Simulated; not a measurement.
# Si5H12O in a box: levels of theory, part 2 of 2

Aim: for Si5H12O in a box, compare levels of theory; the runs are relaxing the atoms and single point.

DFT PBE, scalar-relativistic, plane waves, PAW, and further levels as typed in the inputs.

### Step 3. Single point

It takes the final geometry of step 2.

File input.yaml:

```yaml
crystal:
  lattice:
    - [15.0, 0.0, 0.0]
    - [0.0, 15.0, 0.0]
    - [0.0, 0.0, 15.0]
  atoms:
    - { symbol: Si, position: [0.4873087189, 0.5165922576, 0.5001757486] }
    - { symbol: Si, position: [0.4044961186, 0.4231870037, 0.4040862548] }
    - { symbol: Si, position: [0.4659318723, 0.4676791576, 0.6483851681] }
    - { symbol: Si, position: [0.4343396261, 0.6638529137, 0.4866672639] }
    - { symbol: O, position: [0.5952070069, 0.5167499586, 0.4730114688] }
    - { symbol: Si, position: [0.6827909865, 0.4507265281, 0.4630011943] }
    - { symbol: H, position: [0.3081614024, 0.428781084, 0.4293972759] }
    - { symbol: H, position: [0.414149699, 0.4514927567, 0.3089324162] }
    - { symbol: H, position: [0.4335894991, 0.3280510401, 0.4116842965] }
    - { symbol: H, position: [0.5157462706, 0.5250921943, 0.7129676113] }
    - { symbol: H, position: [0.4961612106, 0.3733530005, 0.6603769735] }
    - { symbol: H, position: [0.3686311206, 0.4725486611, 0.6698538548] }
    - { symbol: H, position: [0.337497968, 0.6653025038, 0.5107521142] }
    - { symbol: H, position: [0.4833446263, 0.7253472073, 0.548009965] }
    - { symbol: H, position: [0.4444220132, 0.697148745, 0.3932023195] }
    - { symbol: H, position: [0.7038479522, 0.4078795172, 0.5504838605] }
    - { symbol: H, position: [0.664857925, 0.3796587702, 0.3954725057] }
    - { symbol: H, position: [0.7595159936, 0.5065566904, 0.4335396985] }
scf:
  occupations: { method: gaussian, width: 0.02 }
output:
  forces: true
  stress: false
  eigenvalues: true
  core_levels: { shells: { Si: "2p" } }
kpoints:
  mp_grid: { grid: [1, 1, 1] }
hamiltonian:
  xc: pbe
  pseudopotentials: { kind: paw, paw: { folder: soft_1 } }
```

Command:

```console
$ dft run input.yaml --threads 4 --pin off --max-ram 20480MiB --backend cpu --events-out ev --progress --plain --runs-dir out
```

The program printed (excerpt; [...] marks lines left out):

```text
[...]
SCF converged after 9 iterations
Free energy (F): -3937.570722 eV
[...]
E sigma→0 (E₀):  -3937.570722 eV
Fermi energy:    -3.853535 eV
[...]
--- Forces (eV/Å), atoms counted from 1 ---
  atom   1  Si    -0.00732615     0.00494845     0.00094056
  atom   2  Si     0.00275339    -0.00304865     0.00220967
  atom   3  Si     0.00168346    -0.00384180    -0.00207887
  atom   4  Si    -0.00933737     0.00161468     0.00205361
  atom   5  O      0.01201330    -0.00818194    -0.00154035
  atom   6  Si    -0.00634304     0.01904718    -0.00186518
  atom   7  H      0.00107751     0.00079842     0.00088376
  atom   8  H     -0.00058673     0.00118836     0.00157756
[...]
--- Band table (eV) ---
[...]
--- Core levels from the vacuum (the cell holds vacuum along its three vectors; a hole's nearest image at 15.0 Å) ---
  the holes have spin, beside a run without
  atom         alike  shell      binding/eV   shift/eV difference/eV images/eV   SCF
  Si 0             1     2p         106.516     +0.000       104.841    +1.675    13
  Si 1             1     2p         106.250     -0.266       104.571    +1.679    13
  Si 2             1     2p         106.250     -0.266       104.567    +1.682    13
  Si 3             1     2p         106.260     -0.255       104.579    +1.681    13
  Si 5             1     2p         107.349     +0.833       105.661    +1.688    12
  the dataset of Si with a 2p hole: scattering error 0.001 eV (0.001 eV in the local channel); free atom: scalar-relativistic, large and small components
  the two lines of Si's 2p: 2p1/2 +0.408 eV and 2p3/2 -0.204 eV off its levels, 1 : 2 in strength
```

Run time: 3.5 min. Hardware: 4 threads of Intel Xeon Platinum 8259CL at 2.50GHz (Skylake/Cascade Lake), shared host; peak memory 2.5 GiB.

### Step 4. Single point: LDA

It takes the final geometry of step 2.

input.yaml: that of step 3 with these lines changed.

```diff
@@ -24,2 +24,3 @@
     - { symbol: H, position: [0.7595159936, 0.5065566904, 0.4335396985] }
+  defects: [{ substitution: { at: 0, symbol: Si_c } }]
 scf:
@@ -30,3 +31,3 @@
   eigenvalues: true
-  core_levels: { shells: { Si: "2p" } }
+  core_levels: { shells: { Si_c: "2p" } }
 kpoints:
@@ -34,3 +35,3 @@
 hamiltonian:
-  xc: pbe
+  xc: lda
   pseudopotentials: { kind: paw, paw: { folder: soft_1 } }
```

Command:

```console
$ dft run input.yaml --threads 4 --pin off --max-ram 20480MiB --backend cpu --events-out ev --progress --plain --runs-dir out
```

The program printed (excerpt; [...] marks lines left out):

```text
Warning: <dir> the record states the generating functional pbe (its physics header spells it `PBE`), which answers neither for hamiltonian.xc's functional nor for the lda family's — results may be inconsistent (PPs are generated against a specific XC)
[...]
Warning: RAYON_NUM_THREADS=4 ignored (pool sized by the plan → 4); use --threads N
[...]
[... 4 set-up lines as earlier in the session ...]
Functional definition: SPW92
[...]
Crystal: 18 atoms, lattice volume = 3375.000 Å³
Basis set: ecut = 420 eV, 65867 PW (Γ)
Bands: 37, of which v1, the nominal top of the filled ones, is band 19 counted from 1 (18 counted from 0)
[... 2 set-up lines as earlier in the session ...]
k-points: 1
[...]
Free energy (F): -3784.684879 eV
[...]
E sigma→0 (E₀):  -3784.684879 eV
Fermi energy:    -3.988917 eV
[...]
--- Forces (eV/Å), atoms counted from 1 ---
  atom   1  Si_c     0.27967600     0.01004638    -0.07215144
  atom   2  Si       0.17481386     0.15972486     0.16618592
  atom   3  Si       0.06509582     0.08026317    -0.27022529
  atom   4  Si       0.09689526    -0.26216685     0.02338904
  atom   5  O       -0.13441102    -0.30353227     0.08913931
  atom   6  Si      -0.45444948     0.32174048     0.05567749
  atom   7  H        0.00762489     0.01344595     0.01712332
  atom   8  H        0.00362838     0.01116661     0.00944005
[...]
--- Band table (eV) ---
[...]
--- Core levels from the vacuum (the cell holds vacuum along its three vectors; a hole's nearest image at 15.0 Å) ---
  the holes have spin, beside a run without
  atom         alike  shell      binding/eV   shift/eV difference/eV images/eV   SCF
  Si_c 0           1     2p         106.510     +0.000       104.839    +1.671    12
  the dataset of Si_c with a 2p hole: scattering error 0.001 eV (0.001 eV in the local channel); free atom: scalar-relativistic, large and small components
  the two lines of Si_c's 2p: 2p1/2 +0.408 eV and 2p3/2 -0.204 eV off its levels, 1 : 2 in strength
```

Wall time 35 s (4 threads of Intel Xeon Platinum 8259CL at 2.50GHz (Skylake/Cascade Lake), shared host); peak memory 2.1 GiB.

### Step 5. Single point: r2SCAN

It takes the final geometry of step 2.

input.yaml: that of step 4 with these lines changed.

```diff
@@ -32,2 +32,6 @@
   core_levels: { shells: { Si_c: "2p" } }
+  write_density: true
+  write_potential: true
+  elf: true
+  volumetric_format: npy
 kpoints:
@@ -35,3 +39,3 @@
 hamiltonian:
-  xc: lda
+  xc: r2scan
   pseudopotentials: { kind: paw, paw: { folder: soft_1 } }
```

Command:

```console
$ dft run input.yaml --threads 4 --pin off --max-ram 20480MiB --backend cpu --events-out ev --progress --plain --runs-dir out
```

The program printed:

```text
Warning: RAYON_NUM_THREADS=4 ignored (pool sized by the plan → 4); use --threads N
[... 2 set-up lines as earlier in the session ...]
Pseudopotential: Si, paw, valence charge 4, recommended cutoff 500 eV (meta_gga), <dir>
Pseudopotential: O, paw, valence charge 6, recommended cutoff 500 eV (meta_gga), <dir>
Pseudopotential: H, paw, valence charge 1, recommended cutoff 500 eV (meta_gga), <dir>
Functional definition: r2SCAN
  parameter k0 = 0.174
  parameter k1 = 0.065
  parameter a1 = 4.9479
  exchange = r2scan_x(k0 = k0, k1 = k1, a1 = a1)
  correlation = r2scan_c
Crystal: 18 atoms, lattice volume = 3375.000 Å³
Basis set: ecut = 500 eV, 85687 PW (Γ), exchange–correlation on 480×480×480 points (64 copies of the dense FFT grid, shifted against one another)
Bands: 37, of which v1, the nominal top of the filled ones, is band 19 counted from 1 (18 counted from 0)
[... 2 set-up lines as earlier in the session ...]
k-points: 1
[... 4 set-up lines as earlier in the session ...]
PAW frozen core: Si, regenerated for the run's functional (the file was generated under x = pbe(κ = 0.804, μ = 0.2195149727645171), c = pbe(β = 0.06672455060314922))
PAW frozen core: O, regenerated for the run's functional (the file was generated under x = pbe(κ = 0.804, μ = 0.2195149727645171), c = pbe(β = 0.06672455060314922))
PAW one-centre angular grid: Si, 302 points (default); XC on 160 Gauss nodes
PAW one-centre angular grid: O, 302 points (default); XC on 160 Gauss nodes
PAW one-centre angular grid: H, 302 points (default); XC on 160 Gauss nodes
[... 2 set-up lines as earlier in the session ...]
Functional: x = r2scan, c = r2scan; τ floored in thin density (d = 2e-4 eV/Å³)
SCF iter   1: F=—  HF=-3960.055888 eV  |F-HF|=—  |Δ(HF+E_count)|=         —  Δρ=2.35e-2  dr2=1.65e1  dr2_τ=5.81e-1  ethr=3.10e-3  ⟨swp⟩=11.0  Hψ=312  notcnv=0  defer=8
preconditioner: auto → Resta (q_TF=auto, 1.292 Å⁻¹)  ε∞=1.1  [insulator: Δε(μ)=5.101 eV  Ē_g=11.310 eV  σ=0.020 eV  W_gap=1.00  n_scr=122 (ndim 8)  ℏωp=3.7 eV  f_vac=0.825  D(μ)=0.00/eV (n_scr^D=0)  ε∞_Penn≈1.1  vacuum switching on, ρ_ref=9.3e-3 e/Å³]
SCF iter   2: F=—  HF=-3956.438988 eV  |F-HF|=—  |Δ(HF+E_count)|=    3.62e0  Δρ=1.15e-2  dr2=3.28e0  dr2_τ=3.25e-1  ethr=3.10e-3  ⟨swp⟩=5.0  Hψ=95  notcnv=0  defer=13
SCF iter   3: F=—  HF=-3956.040244 eV  |F-HF|=—  |Δ(HF+E_count)|=   3.99e-1  Δρ=5.24e-3  dr2=9.43e-1  dr2_τ=7.84e-2  ethr=3.10e-3  ⟨swp⟩=4.0  Hψ=79  notcnv=0  defer=13
SCF iter   4: F=—  HF=-3955.864810 eV  |F-HF|=—  |Δ(HF+E_count)|=   1.75e-1  Δρ=7.75e-4  dr2=1.00e-2  dr2_τ=6.95e-4  ethr=2.48e-3  ⟨swp⟩=3.0  Hψ=73  notcnv=0  defer=13
SCF iter   5: F=—  HF=-3955.869826 eV  |F-HF|=—  |Δ(HF+E_count)|=   5.02e-3  Δρ=2.45e-4  dr2=1.15e-3  dr2_τ=8.93e-5  ethr=2.64e-5  ⟨swp⟩=7.0  Hψ=91  notcnv=0  defer=13
SCF iter   6: F=—  HF=-3955.870879 eV  |F-HF|=—  |Δ(HF+E_count)|=   1.05e-3  Δρ=4.34e-5  dr2=9.66e-5  dr2_τ=3.23e-6  ethr=3.03e-6  ⟨swp⟩=4.0  Hψ=50  notcnv=0  defer=13
SCF iter   7: F=—  HF=-3955.870917 eV  |F-HF|=—  |Δ(HF+E_count)|=   3.80e-5  Δρ=1.33e-5  dr2=3.43e-6  dr2_τ=2.71e-7  ethr=2.54e-7  ⟨swp⟩=3.0  Hψ=57  notcnv=0  defer=13
SCF iter   8: F=—  HF=-3955.870923 eV  |F-HF|=—  |Δ(HF+E_count)|=   5.74e-6  Δρ=3.23e-6  dr2=2.34e-7  dr2_τ=1.04e-8  ethr=9.03e-9  ⟨swp⟩=2.0  Hψ=48  notcnv=0  defer=13
SCF iter   9: F=-3955.870924 eV  HF=-3955.870924 eV  |F-HF|=1.48e-7  |Δ(HF+E_count)|=   6.11e-7  Δρ=4.53e-7  dr2=8.07e-9  dr2_τ=2.50e-10  ethr=2.63e-10  ⟨swp⟩=43.0  Hψ=671  notcnv=0
SCF 1 converged in 9 iterations: F = -3955.870924 eV  dr2 = 8.07e-9
WARN: The output density's exchange-correlation potential varies sharply where the density is thin. Do not read a vacuum level from v_tot or v_xc, or from such a field of the output density. On a cell that repeats whose density bears no net charge and no dipole along the vacuum's axis use v_es (v_loc + v_h of the components); under efield.dipole_correction with no amplitude use v_es + v_field, which holds any external_charges[].barrier, or the levels of the report's work_function block, which leave it out; under a non-zero efield.amplitude the vacuum is tilted and has no level; on a cell that repeats and bears such a dipole with no correction it is tilted too, and efield.dipole_correction with no amplitude gives each side of its ramp a level where efield: is served; in a cell that repeats whose density bears a net charge (total_charge, or a fill off its count) it is curved and has none; of a slab under crystal.periodic whose density bears no net charge use v_es, which has a level on each side, short of where the two are joined; of another it falls or rises all the way out and has none; of a slab beside external_charges read slab_vacuum_level instead, which it has where they leave it neutral. The grid or the basis barely resolves most such structure, and the values can differ between equally converged runs; as a rule a tighter scf.convergence.dr2_threshold does not remove it. Where the density itself ripples (under the LDA too) a higher basis.ecutwfc lessens it. The files hold the spikes' plane waves up to the density's cutoff. Files: v_tot_of_output_density and the like, and their columns of v_z.tsv (output.write_potential); v_xc_of_output_density and the like, and their columns of v_comp_z.tsv (output.write_potential_components). Measured: with its Gaussian average of σ = 0.25 Å subtracted twice, the exchange-correlation potential is over 0.1 eV at 177184 of the grid points where the equally averaged density (valence and model cores) is under 1e-3 e/Å³, and 15.1 eV at the most among them, at an averaged density of 6.2e-5 e/Å³. The input density's (outcome.potential() and, of a run that writes arrays, v_tot and v_xc) is over 0.1 eV, so measured, at 199171 points of its own thin density, 15.9 eV at the most. See output.write_potential in the manual, Limitations
── core hole 1/1: 2p of Si_c 0 ──
── 2p of Si_c 0: 106.714 eV over the cell without the hole, in 17 iterations ──
SCF converged after 9 iterations
Free energy (F): -3955.870924 eV
Harris-Foulkes:  -3955.870924 eV  (|F-HF|=1.48e-7)
Internal energy: -3955.870924 eV  (E = F + TS)
E sigma→0 (E₀):  -3955.870924 eV
Fermi energy:    -3.862593 eV
--- Per-component energies (eV) ---
  E_band       = -404.056217
  E_kinetic    = 535.550314
  E_local      = -4700.769210  (includes V_loc(G=0)·N_el)
  E_nonlocal   = 169.315838
  E_hartree    = 2067.477762
  E_xc         = -439.255713
  E_vxc        = -505.942227  (∫ρ·V_xc dr)
  E_paw        = -2765.260578  (= ΣΔE_a)
  E_vpaw       = -64.235978  (= ΣTr[D̂ρ^β])
  E_aug_tail   = -0.000595  (compensation charges beyond the density's cutoff)
  E_vtau       = 27.071066  (kinetic-family band-sum trace: ∫τ·v_τ [+ j·A + Jᵃ·Aᵃ] dr)
  E_ewald      = 1177.485365
  E_core_change = -0.414107  (= ΣΔE_core)
  E_smearing   = -0.000000  (= −TS)
  E_closure    = -0.000000  (closes the sum)
  Σ components = -3955.870924   (vs F -3955.870924, Δ=0.00e0)
--- Forces (eV/Å), atoms counted from 1 ---
  atom   1  Si_c     0.30514595     0.01146795    -0.07884572
  atom   2  Si      -0.02757404    -0.03871474    -0.03124515
  atom   3  Si      -0.00678235    -0.02372232     0.05128853
  atom   4  Si      -0.04375603     0.04906357     0.00207521
  atom   5  O       -0.02675063    -0.30585895     0.06239336
  atom   6  Si      -0.23850093     0.20690867     0.02240132
  atom   7  H        0.17612562    -0.00558997    -0.04076502
  atom   8  H       -0.01529261    -0.04794794     0.17399937
  atom   9  H       -0.05021787     0.17273471    -0.01111869
  atom  10  H       -0.08933105    -0.10162603    -0.12045358
  atom  11  H       -0.05380275     0.17018299    -0.02517086
  atom  12  H        0.17500031    -0.00636026    -0.04537684
  atom  13  H        0.18578086    -0.00399768    -0.04598905
  atom  14  H       -0.08817465    -0.11460203    -0.11455117
  atom  15  H       -0.01588588    -0.06226245     0.17293965
  atom  16  H       -0.05074824     0.08446708    -0.17309339
  atom  17  H        0.02745810     0.14101566     0.13782462
  atom  18  H       -0.16268025    -0.12516165     0.06369196
  max |Σ_I F_I| component: 1.36e-5 eV/Å
--- Band table (eV) ---
  k-point 0: bands = ["-25.8209", "-15.0169", "-13.7736", "-13.3591", "-13.3321", "-11.6570", "-9.9209", "-9.7892", "-9.6690", "-8.6806", "-8.6574", "-8.6301", "-8.4365", "-8.4300", "-8.3551", "-7.9296", "-7.8639", "-6.3836", "-6.3224", "-1.4028", "-0.5768", "-0.5631", "-0.0197", "0.1225", "0.4884", "0.6769", "0.7336", "0.7967", "0.9530", "0.9688", "1.0237", "1.0546", "1.1244", "1.1887", "1.2840", "1.3082", "1.3366"]
--- Core levels from the vacuum (the cell holds vacuum along its three vectors; a hole's nearest image at 15.0 Å) ---
  the holes have spin, beside a run without
  atom         alike  shell      binding/eV   shift/eV difference/eV images/eV   SCF
  Si_c 0           1     2p         108.389     +0.000       106.714    +1.675    17
  the dataset of Si_c with a 2p hole: scattering error 0.001 eV (0.001 eV in the local channel); free atom: scalar-relativistic, large and small components
  the two lines of Si_c's 2p: 2p1/2 +0.408 eV and 2p3/2 -0.204 eV off its levels, 1 : 2 in strength
  Si_c 0 2p: stability_check_not_made
```

Run time: 13 min. Hardware: 4 threads of Intel Xeon Platinum 8259CL at 2.50GHz (Skylake/Cascade Lake), shared host; peak memory 8.6 GiB.

Density in a lattice plane of the grid's cell (edges 15.00 and 15.00 Å, at 0.507 of the third edge), which holds Si and O and H.

Ten even steps from ' ' (0.00 e/Å³) to '@' (4.20 e/Å³):
```
                                                
                                                
                                                
                                                
                                                
                        ::..                    
                        ..                      
                      ..                        
                      ....                      
                          ::%%==                
                      ..  ..@@++  ..::          
                                                
                                                
                                                
                                                
                                                
                                                
                                                
                                                
                                                
```
Columns run along the first of these edges and rows up along the second, over one cell in 24 and 20 even steps from the bottom left corner. Atoms in the plane (fractional): Si at (0.49, 0.50), O at (0.60, 0.47), H at (0.76, 0.43).

ELF in the same plane.

Ten even steps from ' ' (0.00) to '@' (1.00):
```
                                                
                                                
                        ::--::                  
              ..      --%%@@%%==                
          ..**%%%%**..##@@@@@@**                
          ::%%@@@@@@**##@@@@@@::                
            ++@@@@@@##::##**::                  
              ..++==++@@@@++      ..            
                    ==%%%%------  ..            
                  ..==--::####%%==--##%%**::    
          --####----%%%%--####%%--@@@@@@@@@@--  
          ==####--::++**::..++==..@@@@@@@@@@==  
                  ++**--          ::%%@@@@##::  
                --@@@@@@::            ..::..    
                **@@@@@@++                      
                ==%%@@%%--                      
                  ::--::                        
                                                
                                                
                                                
```
Columns run along the first of these edges and rows up along the second, over one cell in 24 and 20 even steps from the bottom left corner. Atoms in the plane (fractional): Si at (0.49, 0.50), O at (0.60, 0.47), H at (0.76, 0.43).

Both are smooth fields of the valence electrons: close to the nuclei they are not physical.

Outside the cores ELF peaks at 1.00 beside H, off the lines to its neighbours, 1.1 Å from H; 1.00 at H; 0.98 on the Si–Si line, 1.1 Å from Si.

### Step 6. Single point: HSE06

It takes the final geometry of step 2.

input.yaml: that of step 5 with these lines changed.

```diff
@@ -32,6 +32,2 @@
   core_levels: { shells: { Si_c: "2p" } }
-  write_density: true
-  write_potential: true
-  elf: true
-  volumetric_format: npy
 kpoints:
@@ -39,3 +35,3 @@
 hamiltonian:
-  xc: r2scan
+  xc: hse06
   pseudopotentials: { kind: paw, paw: { folder: soft_1 } }
```

Command:

```console
$ dft run input.yaml --threads 4 --pin off --max-ram 20480MiB --backend cpu --events-out ev --progress --plain --runs-dir out
```

The program printed (excerpt; [...] marks lines left out):

```text
Warning: RAYON_NUM_THREADS=4 ignored (pool sized by the plan → 4); use --threads N
[...]
[... 4 set-up lines as earlier in the session ...]
Functional definition: HSE06
[...]
Crystal: 18 atoms, lattice volume = 3375.000 Å³
Basis set: ecut = 420 eV, 65867 PW (Γ), exchange–correlation on 216×216×216 points (8 copies of the dense FFT grid, shifted against one another)
Bands: 37, of which v1, the nominal top of the filled ones, is band 19 counted from 1 (18 counted from 0)
[... 2 set-up lines as earlier in the session ...]
k-points: 1
[...]
  atom   2  Si      -0.03752948    -0.04811728    -0.04584011
  atom   3  Si      -0.00810204    -0.02684375     0.07097964
  atom   4  Si      -0.03957607     0.06895293    -0.00261012
  atom   5  O       -0.05710031    -0.34156229     0.07653468
  atom   6  Si      -0.26804726     0.24273110     0.02324487
  atom   7  H        0.15466571    -0.00320467    -0.03327428
  atom   8  H       -0.01161947    -0.03880110     0.15617374
[...]
--- Band table (eV) ---
[...]
--- Core levels from the vacuum (the cell holds vacuum along its three vectors; a hole's nearest image at 15.0 Å) ---
  the holes have spin, beside a run without
  atom         alike  shell      binding/eV   shift/eV difference/eV images/eV   SCF
  Si_c 0           1     2p         106.711     +0.000       105.036    +1.675    21
  the dataset of Si_c with a 2p hole: scattering error 0.001 eV (0.001 eV in the local channel); free atom: scalar-relativistic, large and small components
  the two lines of Si_c's 2p: 2p1/2 +0.408 eV and 2p3/2 -0.204 eV off its levels, 1 : 2 in strength
  Si_c 0 2p: stability_check_not_made
```

Run time: 2.4 min. Hardware: 4 threads of Intel Xeon Platinum 8259CL at 2.50GHz (Skylake/Cascade Lake), shared host; peak memory 2.7 GiB.

### Step 7. Summary of results

The summary covers parts 1 to 2.

```
step   level  energy above the lowest (eV)  gap on the mesh (eV)     time
   2     PBE                         0.000                  4.46  1.8 min
   3     PBE                         0.000                  4.46  3.5 min
   4     LDA                           n/a                  4.33     35 s
   5  r2SCAN                           n/a                  4.92   13 min
   6   HSE06                           n/a                  5.61  2.4 min
```

Energies compare only among runs of one formula, size, charge, level and basis; each such set counts from its lowest member.

What this shows: The gap on the mesh runs from 4.33 eV with LDA to 5.61 eV with HSE06.
